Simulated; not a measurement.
# Al2B2N: from a guess to a relaxed structure, part 4 of 4

Where does this trial cell of Al2B2N go when cell and atoms are let free?

DFT PBE, scalar-relativistic, plane waves, PAW. The steps go on from the part before.

## (6) The same system, input altered

The input, input.yaml:

```yaml
crystal:
  lattice:
    - [2.732164153, 0.0, 0.0]
    - [0.0, 2.732164153, 0.0]
    - [0.0, 0.0, 6.0470378787]
  atoms:
    - { symbol: Al, position: [0.5, 0.5, 0.2952538572] }
    - { symbol: Al, position: [0.5, 0.5, 0.7047461428] }
    - { symbol: B, position: [0.5, 0.0, 0.0] }
    - { symbol: B, position: [0.0, 0.5, 0.0] }
    - { symbol: "N", position: [0.0, 0.0, 0.5] }
basis:
  ecutwfc: 420
kpoints:
  mp_grid: { grid: [14, 14, 6] }
hamiltonian:
  xc: pbe
scf:
  occupations: { method: gaussian, width: 0.1 }
  max_iter: 80
output:
  forces: true
  eigenvalues: true
  stress: true
total_charge: 0.5
```

Command:

```console
$ dft run input.yaml --threads 1 --pin off --max-ram 2560MiB --backend cpu --events-out ev --progress --plain --runs-dir out
```

Output, cut to the lines that bear on the results:

```text
Warning: RAYON_NUM_THREADS=1 ignored (pool sized by the plan → 1); use --threads N
[...]
Pseudopotentials: kind: paw
Pseudopotential: Al, paw, valence charge 3, recommended cutoff 420 eV (normal), Al.paw
Pseudopotential: B, paw, valence charge 3, recommended cutoff 420 eV (normal), B.paw
Pseudopotential: N, paw, valence charge 5, recommended cutoff 420 eV (normal), N.paw
Functional definition: PBE
[...]
Crystal: 5 atoms, lattice volume = 45.139 Å³
[...]
  atom   4  B      0.00000000     0.00000000     0.00000000
  atom   5  N     -0.00000000     0.00000000     0.00000000
[...]
--- Stress (GPa, compression-positive) ---
        8.963290       0.000000       0.000000
        0.000000       8.963290       0.000000
        0.000000       0.000000      16.949454
  P = ⅓ Tr σ = 11.6253 GPa (116.253 kbar)
--- Band table (eV; the first three rows and the last of 144) ---
  k-point 0: bands = ["-6.0075", "-2.8709", "0.8807", "7.4363", "9.0986", "9.0986", "9.9302", "9.9302", "10.6410", "14.2961", "15.1508", "15.5991", "18.6614", "18.9518"]
[...]
```

It took 2.9 s on 1 thread of Intel Xeon 6975P-C (Granite Rapids), shared host; peak memory 0.4 GiB.

## (7) Checking the result

This run ends as converged. Convergence says nothing about whether the input makes sense.

The suspect setting: total_charge is 0.5. The typed charge changes the electron count, so this is no longer the system that was meant.

The way back: delete total_charge (the default then holds).

| run | ending | energy change | pressure (GPa) | gap (eV) | force (eV/Å) | cycles | time |
| --- | --- | --- | --- | --- | --- | --- | --- |
| step 5 | converged | - | 0.0 | 0.00 | 0.00 | - | 17 s |
| altered | converged | not comparable | 11.6 | 0.00 | 0.67 | 9 | 2.9 s |

After a change of charge the difference of the totals has no physical meaning; the pressure goes from 0.0 to 11.6 GPa and the largest force goes from 0.00 to 0.67 eV/Å. A charged periodic cell is neutralised by a uniform background, so its energy and pressure also depend on the cell's size.

## (8) Outcome

This closing draws on all 4 parts. Changes of volume or cell count from the first structure of part 1.

| quantity | value |
| --- | --- |
| symmetry at the end (tolerance 0.05 Å) | space group P4/mmm (No. 123) |
| conventional cell | a = 2.732 Å, b = 2.732 Å, c = 6.047 Å, α = 90.00°, β = 90.00°, γ = 90.00° |
| volume | 9.03 Å³/atom |
| energy over the elements (uncorrected; H, N, O, F and Cl as molecules) | +0.41 eV/atom |
| gap on the mesh | none (metal) |

**Reading.** The space group P4/mmm (No. 123) is kept, and the volume per atom shrinks by 24.4 % from the first guess. With a positive formation energy it can't be a ground state. No finished test with a distortion of lower symmetry is shown, so the end may be a saddle point. Some metallic runs here have no spin polarisation while others do, so their energies compare only roughly. Where forces pass 15 eV/Å atoms stand far too close, the PAW spheres overlap strongly and those numbers are rough. Other magnetic orders were not searched.
